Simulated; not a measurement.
**Sm2B2Rh: one candidate of a structure search**

The task: take a trial cell of Sm2B2Rh to zero force and stress.

Computed with an electronic-structure code (DFT PBE, scalar-relativistic, plane waves, PAW; 4f electrons in the core of a trivalent norm-conserving potential, unless a step's input says otherwise).

### Step 1. The starting structure

Symmetry: P6/mmm, No. 191, hexagonal system. Conventional cell: a = 3.581 Å, b = 3.581 Å, c = 7.782 Å, α = 90.00°, β = 90.00°, γ = 120.00°. Sm (site symmetry 6mm) has 1 Rh at 2.50 Å and 1 Sm at 2.78 Å in its first shell of neighbours. Around B (site symmetry -6m2) lie 3 Rh at 2.07 Å and 3 B at 2.07 Å. Rh (site symmetry 6/mmm) is surrounded by 6 B at 2.07 Å.

Coordinates:

```
Sm B Rh
1.0
     3.58075    0.00000    0.00000
    -1.79038    3.10102    0.00000
     0.00000    0.00000    7.78184
Sm B Rh
2 2 1
Direct
  0.00000 0.00000 0.82120
  0.00000 0.00000 0.17880
  0.33333 0.66667 0.50000
  0.66667 0.33333 0.50000
  0.00000 0.00000 0.50000
```

Recipe of the guess: random cell by space group and Wyckoff sites (P6/mmm, No. 191). Lengths come from tabulated atomic sizes and are only a guess.

### Step 2. Probe: one point on a coarse mesh

Contents of input.yaml:

```yaml
crystal:
  lattice:
    - [3.58075405, 0.0, 0.0]
    - [-1.79037702, 3.10102397, 0.0]
    - [0.0, 0.0, 7.78184335]
  atoms:
    - { symbol: Sm, position: [0.0, 0.0, 0.82120042] }
    - { symbol: Sm, position: [0.0, 0.0, 0.17879958] }
    - { symbol: B, position: [0.33333333, 0.66666667, 0.5] }
    - { symbol: B, position: [0.66666667, 0.33333333, 0.5] }
    - { symbol: Rh, position: [0.0, 0.0, 0.5] }
basis:
  ecutwfc: 690
kpoints:
  mp_grid: { grid: [6, 6, 2] }
hamiltonian:
  xc: pbe
  pseudopotentials:
    kind: paw
    paw: { Sm: "pseudopotentials/pbe/nc/lanthanide_3plus/Sm.nc.paw" }
scf:
  occupations: { method: gaussian, width: 0.1 }
  lower_state_search: "off"
output:
  forces: true
  stress: true
  eigenvalues: true
```

On the command line:

```sh
> dft run input.yaml --threads 1 --pin off --max-ram 2560MiB --backend cpu --events-out ev --progress --plain --runs-dir out
```

Standard output, shortened:

```text
Warning: RAYON_NUM_THREADS=1 ignored (pool sized by the plan → 1); use --threads N
Sm: read from a norm-conserving record beside PAW files; such a site has no one-centre terms, and under a hybrid no exact exchange with its core (scaled_semilocal), whatever hamiltonian.pseudopotentials.frozen_core_exchange says
[...]
Pseudopotentials: kind: paw
Pseudopotential: Sm, nc, valence charge 11, recommended cutoff 680.284656 eV (normal), <dir>
Pseudopotential: B, paw, valence charge 3, recommended cutoff 420 eV (normal), B.paw
Pseudopotential: Rh, paw, valence charge 17, recommended cutoff 420 eV (normal), Rh.paw
Functional definition: PBE
[...]
Crystal: 5 atoms, lattice volume = 86.410 Å³
Basis set: ecut = 690 eV, 3591 PW (Γ), exchange–correlation on 64×64×144 points (8 copies of the dense FFT grid, shifted against one another)
Bands: 28, of which v1, the nominal top of the filled ones, is band 23 counted from 1 (22 counted from 0)
Symmetry: 24 space group operations
Space group: P6/mmm (ITA 191), of the structure as read, at distance tolerance 4.4e-5 Å
k-points: 14 of 72
[...]
SCF iter   1: F=—  HF=-8921.600347 eV  |F-HF|=—  |Δ(HF+E_count)|=         —  Δρ=3.52e-1  dr2=4.99e2  ethr=3.10e-3  ⟨swp⟩=6.2  Hψ=1735  notcnv=0
[...]
SCF iter  11: F=-8893.161056 eV  HF=-8893.161056 eV  |F-HF|=3.40e-9  |Δ(HF+E_count)|=   1.95e-8  Δρ=1.86e-6  dr2=4.46e-9  ethr=2.22e-10  ⟨swp⟩=12.3  Hψ=2432  notcnv=0
[...]
SCF converged after 11 iterations
Free energy (F): -8893.161056 eV
[...]
E sigma→0 (E₀):  -8893.153569 eV
Entropy (-TS):   -0.014975 eV (-2.995 meV/atom)
Fermi energy:    14.024369 eV
[...]
--- Forces (eV/Å), atoms counted from 1 ---
  atom   1  Sm     0.00000000    -0.00000000     0.91010386
  atom   2  Sm     0.00000000     0.00000000    -0.91010386
  atom   3  B      0.00000000     0.00000000    -0.00000000
  atom   4  B      0.00000000    -0.00000000     0.00000000
  atom   5  Rh     0.00000000     0.00000000     0.00000000
[...]
--- Stress (GPa, compression-positive) ---
       11.840172       0.000000      -0.000000
       -0.000000      11.840172      -0.000000
       -0.000000      -0.000000      29.227908
  P = ⅓ Tr σ = 17.6361 GPa (176.361 kbar)
--- Band table (eV; the first three rows and the last of 14) ---
[...]
```

Run time: 11 s. Hardware: 1 thread of Intel Xeon at 2.50GHz (Skylake/Cascade Lake), shared host; peak memory 0.42 GiB.

From the probe: pressure 17.6 GPa, largest force 0.91 eV/Å, gap on this mesh none (metal). A cheap, loose relaxation comes first.

### Step 3. Coarse relaxation

input.yaml, as its differences from that of step 2:

```diff
@@ -27 +27,6 @@
   eigenvalues: true
+relax:
+  adjacent_minimum: "off"
+  f_tol: 0.04
+  max_steps: 70
+  cell: { stress_tol: 0.4 }
```

On the command line:

```sh
> dft run input.yaml --threads 1 --pin off --max-ram 2560MiB --backend cpu --events-out ev --progress --plain --runs-dir out
```

Standard output:

```text
Warning: RAYON_NUM_THREADS=1 ignored (pool sized by the plan → 1); use --threads N
Sm: read from a norm-conserving record beside PAW files; such a site has no one-centre terms, and under a hybrid no exact exchange with its core (scaled_semilocal), whatever hamiltonian.pseudopotentials.frozen_core_exchange says
Engine: dft, x86_64-unknown-linux-gnu
[... 5 set-up lines as earlier in the session ...]
  parameter kappa = 0.804
  parameter beta = 0.06672455060314922
  exchange = pbe_x(kappa = kappa, mu = beta*pi^2/3)
  correlation = pbe_c(beta = beta)
Crystal: 5 atoms, lattice volume = 86.410 Å³
Basis set: ecut = 690 eV, 3591 PW (Γ), exchange–correlation on 64×64×144 points (8 copies of the dense FFT grid, shifted against one another)
Bands: 28, of which v1, the nominal top of the filled ones, is band 23 counted from 1 (22 counted from 0)
[... 2 set-up lines as earlier in the session ...]
k-points: 14 of 72
Non-local potential: Sm, projectors of the file, l = 0: 2, l = 1: 2, l = 2: 2, l = 3: 1
Non-local potential: B, projectors of the file, l = 0: 2, l = 1: 2, l = 2: 1
Non-local potential: Rh, projectors of the file, l = 0: 3, l = 1: 2, l = 2: 2, l = 3: 1
PAW form: soft (Blöchl's): semilocal exchange-correlation on the pseudo side does not see the compensation charge
PAW one-centre angular grid: B, 110 points (default); XC on 64 Gauss nodes
PAW one-centre angular grid: Rh, 590 points (default); XC on 64 Gauss nodes
Initial density: superposition of atomic densities (chi_scale 0.1, normalization cell, long waves kept (reshape's long-wave potential 0.35 eV rms))
Initial wavefunctions: pseudopotential atomic-orbital guess
Functional: x = pbe(κ = 0.804, μ = 0.2195149727645171), c = pbe(β = 0.06672455060314922)
SCF iter   1: F=—  HF=-8921.600347 eV  |F-HF|=—  |Δ(HF+E_count)|=         —  Δρ=3.52e-1  dr2=4.99e2  ethr=3.10e-3  ⟨swp⟩=6.2  Hψ=1735  notcnv=0
preconditioner: auto → Kerker (q_TF=auto, 2.447 Å⁻¹)  [metal: Δε(μ)=0.047 eV  Ē_g=4.832 eV  σ=0.100 eV  W_gap=0.26  n_scr=24 (ndim 8)  ℏωp=18.3 eV  f_vac=0.000  D(μ)=6.31/eV (n_scr^D=68)]
SCF iter   2: F=—  HF=-8896.428114 eV  |F-HF|=—  |Δ(HF+E_count)|=    2.52e1  Δρ=9.34e-2  dr2=4.04e1  ethr=3.10e-3  ⟨swp⟩=4.2  Hψ=1134  notcnv=0  defer=7
SCF iter   3: F=—  HF=-8893.885595 eV  |F-HF|=—  |Δ(HF+E_count)|=    2.54e0  Δρ=2.81e-2  dr2=5.33e0  ethr=3.10e-3  ⟨swp⟩=3.6  Hψ=946  notcnv=0  defer=13
SCF iter   4: F=—  HF=-8893.197345 eV  |F-HF|=—  |Δ(HF+E_count)|=   6.88e-1  Δρ=1.04e-2  dr2=2.72e-1  ethr=3.10e-3  ⟨swp⟩=3.7  Hψ=706  notcnv=0  defer=11
SCF iter   5: F=—  HF=-8893.168601 eV  |F-HF|=—  |Δ(HF+E_count)|=   2.87e-2  Δρ=4.41e-3  dr2=6.26e-2  ethr=6.05e-4  ⟨swp⟩=1.9  Hψ=694  notcnv=0  defer=11
SCF iter   6: F=—  HF=-8893.160923 eV  |F-HF|=—  |Δ(HF+E_count)|=   7.68e-3  Δρ=8.68e-4  dr2=1.10e-3  ethr=1.39e-4  ⟨swp⟩=2.0  Hψ=522  notcnv=0  defer=11
SCF iter   7: F=—  HF=-8893.160911 eV  |F-HF|=—  |Δ(HF+E_count)|=   1.18e-5  Δρ=2.17e-4  dr2=1.56e-4  ethr=2.45e-6  ⟨swp⟩=2.1  Hψ=594  notcnv=0  defer=11
SCF iter   8: F=—  HF=-8893.160895 eV  |F-HF|=—  |Δ(HF+E_count)|=   1.62e-5  Δρ=8.44e-5  dr2=2.31e-5  ethr=3.47e-7  ⟨swp⟩=1.9  Hψ=489  notcnv=0  defer=11
SCF iter   9: F=—  HF=-8893.161057 eV  |F-HF|=—  |Δ(HF+E_count)|=   1.62e-4  Δρ=4.21e-5  dr2=6.95e-6  ethr=5.13e-8  ⟨swp⟩=2.0  Hψ=469  notcnv=0  defer=11
SCF iter  10: F=—  HF=-8893.161056 eV  |F-HF|=—  |Δ(HF+E_count)|=   7.59e-7  Δρ=5.94e-6  dr2=1.07e-7  ethr=1.54e-8  ⟨swp⟩=1.9  Hψ=469  notcnv=0  defer=11
SCF iter  11: F=-8893.161056 eV  HF=-8893.161056 eV  |F-HF|=3.45e-9  |Δ(HF+E_count)|=   1.97e-8  Δρ=1.86e-6  dr2=4.50e-9  ethr=2.22e-10  ⟨swp⟩=12.3  Hψ=2424  notcnv=0
SCF 1 converged in 11 iterations: F = -8893.161056 eV  dr2 = 4.50e-9
relax step   1: F+E_penalty+E_count = -8893.16105628 eV  Δ(F+E_penalty+E_count) = +0.000e0 eV  max|allowed force component| = 9.101e-1 eV/Å  Δτ_max = 0.0000 Å  P = +17.636 GPa  Ω = 86.410 Å³  (11 SCF iters, dr2 threshold 1.00e-7 eV, accepted)
Crystal: 5 atoms, lattice volume = 93.109 Å³
Basis set: ecut = 690 eV, 3809 PW (Γ), exchange–correlation on 64×64×144 points (8 copies of the dense FFT grid, shifted against one another)
Initial density: handed on by an earlier stage of this run
Initial wavefunctions: those handed on with the density
iter 1 solved again at ethr=1.54e-3 eV; its pass at ethr=3.10e-3 eV (dr2=6.94e-1 eV) is discarded
SCF iter   1: F=—  HF=-8893.901546 eV  |F-HF|=—  |Δ(HF+E_count)|=         —  Δρ=1.41e-2  dr2=6.95e-1  ethr=1.54e-3  ⟨swp⟩=1.6  Hψ=2469  notcnv=0
preconditioner: auto → Kerker (q_TF=auto, 2.417 Å⁻¹)  [metal: Δε(μ)=0.013 eV  Ē_g=11.801 eV  σ=0.100 eV  W_gap=0.07  n_scr=24 (ndim 8)  ℏωp=22.1 eV  f_vac=0.000  D(μ)=2.49/eV (n_scr^D=22)]
SCF iter   2: F=—  HF=-8893.836127 eV  |F-HF|=—  |Δ(HF+E_count)|=   6.54e-2  Δρ=6.18e-3  dr2=1.07e-1  ethr=1.54e-3  ⟨swp⟩=2.1  Hψ=590  notcnv=0
SCF iter   3: F=—  HF=-8893.826713 eV  |F-HF|=—  |Δ(HF+E_count)|=   9.41e-3  Δρ=2.75e-3  dr2=6.06e-2  ethr=2.38e-4  ⟨swp⟩=1.7  Hψ=552  notcnv=0
SCF iter   4: F=—  HF=-8893.818246 eV  |F-HF|=—  |Δ(HF+E_count)|=   8.47e-3  Δρ=9.27e-4  dr2=1.30e-3  ethr=1.35e-4  ⟨swp⟩=2.0  Hψ=527  notcnv=0
SCF iter   5: F=—  HF=-8893.818021 eV  |F-HF|=—  |Δ(HF+E_count)|=   2.25e-4  Δρ=1.88e-4  dr2=1.68e-4  ethr=2.88e-6  ⟨swp⟩=2.4  Hψ=582  notcnv=0
SCF iter   6: F=—  HF=-8893.818153 eV  |F-HF|=—  |Δ(HF+E_count)|=   1.32e-4  Δρ=5.61e-5  dr2=5.41e-6  ethr=3.72e-7  ⟨swp⟩=2.1  Hψ=581  notcnv=0
SCF iter   7: F=-8893.818152 eV  HF=-8893.818153 eV  |F-HF|=1.31e-7  |Δ(HF+E_count)|=   6.78e-7  Δρ=1.29e-5  dr2=2.65e-7  ethr=1.11e-9  ⟨swp⟩=8.9  Hψ=2341  notcnv=0
SCF 2 converged in 7 iterations: F = -8893.818152 eV  dr2 = 2.65e-7
relax step   2: F+E_penalty+E_count = -8893.81815241 eV  Δ(F+E_penalty+E_count) = -6.571e-1 eV  max|allowed force component| = 7.154e-2 eV/Å  Δτ_max = 0.0188 Å  P = +6.622 GPa  Ω = 93.109 Å³  energy of the carried Pulay correction = -1.856e-4 eV  (7 SCF iters, dr2 threshold 5.00e-7 eV, accepted)
Crystal: 5 atoms, lattice volume = 98.242 Å³
Basis set: ecut = 690 eV, 4051 PW (Γ), exchange–correlation on 64×64×144 points (8 copies of the dense FFT grid, shifted against one another)
iter 1 solved again at ethr=1.96e-3 eV; its pass at ethr=3.10e-3 eV (dr2=8.80e-1 eV) is discarded
SCF iter   1: F=—  HF=-8894.135944 eV  |F-HF|=—  |Δ(HF+E_count)|=         —  Δρ=1.43e-2  dr2=8.86e-1  ethr=1.96e-3  ⟨swp⟩=1.4  Hψ=2329  notcnv=0
preconditioner: auto → Resta (q_TF=auto, 2.395 Å⁻¹)  ε∞=4.4  [insulator: Δε(μ)=0.111 eV  Ē_g=11.698 eV  σ=0.100 eV  W_gap=0.57  n_scr=24 (ndim 8)  ℏωp=21.5 eV  f_vac=0.000  D(μ)=3.60/eV (n_scr^D=36)  ε∞_Penn≈4.4]
SCF iter   2: F=—  HF=-8894.032884 eV  |F-HF|=—  |Δ(HF+E_count)|=   1.03e-1  Δρ=4.44e-3  dr2=4.71e-2  ethr=1.96e-3  ⟨swp⟩=2.2  Hψ=526  notcnv=0
SCF iter   3: F=—  HF=-8894.023993 eV  |F-HF|=—  |Δ(HF+E_count)|=   8.89e-3  Δρ=1.75e-3  dr2=3.73e-3  ethr=1.05e-4  ⟨swp⟩=1.9  Hψ=678  notcnv=0  defer=3
SCF iter   4: F=—  HF=-8894.023243 eV  |F-HF|=—  |Δ(HF+E_count)|=   7.51e-4  Δρ=4.11e-4  dr2=3.10e-4  ethr=8.29e-6  ⟨swp⟩=2.4  Hψ=595  notcnv=0  defer=3
SCF iter   5: F=—  HF=-8894.023383 eV  |F-HF|=—  |Δ(HF+E_count)|=   1.40e-4  Δρ=1.24e-4  dr2=1.22e-5  ethr=6.88e-7  ⟨swp⟩=2.0  Hψ=594  notcnv=0  defer=3
SCF iter   6: F=—  HF=-8894.023386 eV  |F-HF|=—  |Δ(HF+E_count)|=   2.82e-6  Δρ=2.63e-5  dr2=1.96e-6  ethr=2.72e-8  ⟨swp⟩=2.1  Hψ=619  notcnv=0  defer=3
SCF iter   7: F=-8894.023385 eV  HF=-8894.023385 eV  |F-HF|=3.21e-8  |Δ(HF+E_count)|=   1.76e-7  Δρ=6.05e-6  dr2=5.52e-8  ethr=1.11e-9  ⟨swp⟩=8.9  Hψ=1884  notcnv=0
SCF 3 converged in 7 iterations: F = -8894.023385 eV  dr2 = 5.52e-8
relax step   3: F+E_penalty+E_count = -8894.02338531 eV  Δ(F+E_penalty+E_count) = -2.052e-1 eV  max|allowed force component| = 1.374e-2 eV/Å  Δτ_max = 0.0358 Å  P = +1.954 GPa  Ω = 98.242 Å³  energy of the carried Pulay correction = -3.188e-4 eV  (7 SCF iters, dr2 threshold 5.00e-7 eV, accepted)
[... 13 lines left out ...]
relax step   4: F+E_penalty+E_count = -8894.08628920 eV  Δ(F+E_penalty+E_count) = -6.290e-2 eV  max|allowed force component| = 1.901e-1 eV/Å  Δτ_max = 0.0582 Å  P = +0.278 GPa  Ω = 102.662 Å³  energy of the carried Pulay correction = -4.277e-4 eV  (7 SCF iters, dr2 threshold 5.00e-7 eV, accepted)
[... 11 lines left out ...]
relax step   5: F+E_penalty+E_count = -8894.09080779 eV  Δ(F+E_penalty+E_count) = -4.519e-3 eV  max|allowed force component| = 3.364e-2 eV/Å  Δτ_max = 0.0187 Å  P = -0.193 GPa  Ω = 102.712 Å³  energy of the carried Pulay correction = -4.288e-4 eV  (6 SCF iters, dr2 threshold 5.00e-7 eV, accepted)
[... 10 lines left out ...]
relax step   6: F+E_penalty+E_count = -8894.09964685 eV  Δ(F+E_penalty+E_count) = -8.839e-3 eV  max|allowed force component| = 3.478e-2 eV/Å  Δτ_max = 0.0000 Å  P = -0.029 GPa  Ω = 102.712 Å³  stress off target by 4.08e-1 GPa  SCF on the basis re-selected at this cell (its energy is not comparable with the rows above)  (5 SCF iters)
[... 10 lines left out ...]
relax step   7: F+E_penalty+E_count = -8894.10023895 eV  Δ(F+E_penalty+E_count) = -5.921e-4 eV  max|allowed force component| = 7.829e-3 eV/Å  Δτ_max = 0.0015 Å  P = -0.066 GPa  Ω = 102.840 Å³  energy of the carried Pulay correction = -2.262e-6 eV  (4 SCF iters, dr2 threshold 4.17e-7 eV, accepted)
iter 1 solved again at ethr=3.91e-7 eV; its pass at ethr=3.10e-3 eV (dr2=1.76e-4 eV) is discarded
SCF iter   1: F=—  HF=-8894.100080 eV  |F-HF|=—  |Δ(HF+E_count)|=         —  Δρ=9.10e-5  dr2=3.17e-7  ethr=3.91e-7  ⟨swp⟩=4.1  Hψ=2807  notcnv=0
preconditioner: auto → Resta (q_TF=auto, 2.377 Å⁻¹)  ε∞=10.7  [insulator: Δε(μ)=0.115 eV  Ē_g=5.380 eV  σ=0.100 eV  W_gap=0.58  n_scr=24 (ndim 8)  ℏωp=16.8 eV  f_vac=0.000  D(μ)=3.40/eV (n_scr^D=36)  ε∞_Penn≈10.7]
SCF iter   2: F=—  HF=-8894.100223 eV  |F-HF|=—  |Δ(HF+E_count)|=   1.43e-4  Δρ=4.59e-5  dr2=9.97e-8  ethr=7.05e-10  ⟨swp⟩=3.0  Hψ=803  notcnv=0
SCF iter   3: F=—  HF=-8894.100241 eV  |F-HF|=—  |Δ(HF+E_count)|=   1.82e-5  Δρ=1.22e-5  dr2=5.97e-8  ethr=2.22e-10  ⟨swp⟩=2.0  Hψ=510  notcnv=0
SCF iter   4: F=-8894.100242 eV  HF=-8894.100242 eV  |F-HF|=5.54e-8  |Δ(HF+E_count)|=   1.01e-6  Δρ=2.79e-6  dr2=2.75e-9  ethr=7.11e-12  ⟨swp⟩=5.4  Hψ=1952  notcnv=0
SCF 8 converged in 4 iterations: F = -8894.100242 eV  dr2 = 2.75e-9
relax step   8: F+E_penalty+E_count = -8894.10024213 eV  Δ(F+E_penalty+E_count) = -3.182e-6 eV  max|allowed force component| = 7.658e-3 eV/Å  Δτ_max = 0.0000 Å  P = -0.066 GPa  Ω = 102.840 Å³  stress off target by 1.50e-1 GPa  SCF on the basis re-selected at this cell (its energy is not comparable with the rows above)  (4 SCF iters)
basis re-selected at this cell: Δ(F+E_penalty+E_count) = -3.182e-6 eV, ΔP = +0.000 GPa vs the last step (what re-selecting the basis moved, of the pressure what is left beyond the Pulay correction that the steps carried, after the strain that the cell walked since its last selection, with what the two solves' SCF thresholds leave and, on support functions, any second-order correction that the steps lacked; it is no measure of the basis error at this ecutwfc). This SCF's stress stands 1.50e-1 GPa from its target on what of the cell is left free (relax.cell.stress_tol is 4.00e-1 GPa) and its largest allowed force component is 7.66e-3 eV/Å (relax.f_tol is 4.00e-2 eV/Å): within both
SCF converged after 4 iterations
Free energy (F): -8894.100242 eV
Harris-Foulkes:  -8894.100242 eV  (|F-HF|=5.54e-8)
Internal energy: -8894.083258 eV  (E = F + TS)
E sigma→0 (E₀):  -8894.091750 eV
Entropy (-TS):   -0.016984 eV (-3.397 meV/atom)
Fermi energy:    11.294667 eV
--- Per-component energies (eV) ---
  E_band       = -430.748377
  E_kinetic    = 1185.012865
  E_local      = -4821.460617  (includes V_loc(G=0)·N_el)
  E_nonlocal   = 441.886520
  E_hartree    = 1883.233534
  E_xc         = -827.525059
  E_vxc        = -726.154888  (∫ρ·V_xc dr)
  E_paw        = -3743.951381  (= ΣΔE_a)
  E_vpaw       = -276.498767  (= ΣTr[D̂ρ^β])
  E_aug_tail   = 0.000042  (compensation charges beyond the density's cutoff)
  E_ewald      = -3011.279162
  E_smearing   = -0.016984  (= −TS)
  E_closure    = 0.000000  (closes the sum)
  Σ components = -8894.100242   (vs F -8894.100242, Δ=0.00e0)
--- Forces (eV/Å), atoms counted from 1 ---
  atom   1  Sm     0.00000000     0.00000000     0.00765828
  atom   2  Sm    -0.00000000    -0.00000000    -0.00765828
  atom   3  B     -0.00000000    -0.00000000    -0.00000000
  atom   4  B      0.00000000     0.00000000     0.00000000
  atom   5  Rh    -0.00000000    -0.00000000     0.00000000
  max |Σ_I F_I| component: 1.39e-17 eV/Å
--- Stress (GPa, compression-positive) ---
       -0.150210       0.000000       0.000000
        0.000000      -0.150210       0.000000
        0.000000       0.000000       0.101190
  P = ⅓ Tr σ = -0.0664 GPa (-0.664 kbar)
--- Band table (eV; the first three rows and the last of 14) ---
  k-point 0: bands = ["-67.8487", "-35.8736", "-35.8736", "-35.6983", "-30.1452", "-30.0949", "-9.9086", "-9.3561", "-9.2077", "-9.2077", "-9.1593", "-9.1593", "-0.3029", "4.3726", "4.3726", "6.7417", "7.2380", "8.4021", "8.4021", "8.6931", "10.2363", "11.8441", "12.4791", "12.9262", "12.9262", "13.2170", "13.2170", "13.6733"]
  k-point 1: bands = ["-67.8487", "-35.8736", "-35.8736", "-35.6983", "-30.1408", "-30.0992", "-9.8673", "-9.4032", "-9.2089", "-9.2089", "-9.1581", "-9.1581", "-0.2913", "4.3726", "4.3726", "6.4047", "7.8427", "8.3907", "8.3907", "9.2605", "9.4629", "11.2513", "12.4797", "12.8741", "12.8741", "13.2758", "13.2758", "14.1439"]
  k-point 2: bands = ["-67.8484", "-35.8801", "-35.8758", "-35.6976", "-30.1316", "-30.0816", "-9.8813", "-9.3709", "-9.3399", "-9.3115", "-9.2447", "-9.1952", "0.0960", "4.1297", "4.7697", "6.4653", "7.4479", "8.3329", "8.9938", "9.1301", "10.9523", "11.2229", "12.0713", "12.4461", "12.4989", "12.8056", "13.4014", "13.5508"]
  k-point 13: bands = ["-67.8476", "-35.8931", "-35.8931", "-35.6953", "-30.0796", "-30.0391", "-9.7470", "-9.6459", "-9.6459", "-9.5801", "-9.5801", "-9.3033", "3.1360", "3.1360", "4.9887", "6.6690", "6.6690", "8.3217", "8.3217", "8.4806", "11.1794", "11.1794", "11.6153", "12.0570", "12.0570", "12.5498", "12.5498", "14.0734"]
--- Relaxed structure (6 steps of the walk, 6 accepted, 2 SCFs on fresh bases) ---
  F+E_penalty+E_count = -8894.10024213 eV   max|allowed force component| = 7.658e-3 eV/Å   (the final SCF, on the basis selected at the relaxed cell)
  cell:  # Å, volume = 102.8397 Å³
    - [3.6565077095639853, -2.947822802740289e-9, 8.679785424227473e-27]
    - [-1.8282538522291032, 3.1666285670899748, -9.324054056994897e-18]
    - [-3.616021413583777e-33, -2.3398183536533178e-17, 8.881724957566782]
  atoms:
    - { symbol: Sm, position: [1.6420446725289814e-19, 3.2840893496436945e-19, 0.8141278276948206] }
    - { symbol: Sm, position: [-1.6420446725289718e-19, -3.2840893496436964e-19, 0.18587217230517938] }
    - { symbol: B, position: [0.33333333333333337, 0.6666666666666667, 0.5] }
    - { symbol: B, position: [0.6666666666666667, 0.3333333333333333, 0.5] }
    - { symbol: Rh, position: [3.851859888774472e-34, 0.0, 0.5] }
```

Wall time 80 s (1 thread of Intel Xeon at 2.50GHz (Skylake/Cascade Lake), shared host); peak memory 0.46 GiB.

The steps of the relaxation:

```csv
step,E - E(step 1) (eV/cell),largest force component (eV/Å),pressure (GPa),volume (Å³)
1,0.0000,0.9101,17.64,86.41
2,-0.6571,0.0715,6.62,93.11
3,-0.8623,0.0137,1.95,98.24
4,-0.9252,0.1901,0.28,102.66
5,-0.9298,0.0336,-0.19,102.71
6,-0.9386,0.0348,-0.03,102.71
7,-0.9392,0.0078,-0.07,102.84
8,-0.9392,0.0077,-0.07,102.84
```

Step 1 is the start. Steps 6, 8 each repeat the geometry before them on a plane-wave basis chosen anew, so the energy can jump there without any move.

|  | before | after | change |
| --- | --- | --- | --- |
| a (Å) | 3.581 | 3.657 | +2.1 % |
| b (Å) | 3.581 | 3.657 | +2.1 % |
| c (Å) | 7.782 | 8.882 | +14.1 % |
| volume (Å³/atom) | 17.28 | 20.57 | +19.0 % |
| shortest distance (Å) | 2.067 | 2.111 | +2.1 % |
| space group (0.01 Å) | P6/mmm | P6/mmm | same |

The run keeps the 24 symmetry operations of the start, so it could not have lowered the symmetry.

(Continued in part 2 of 2.)
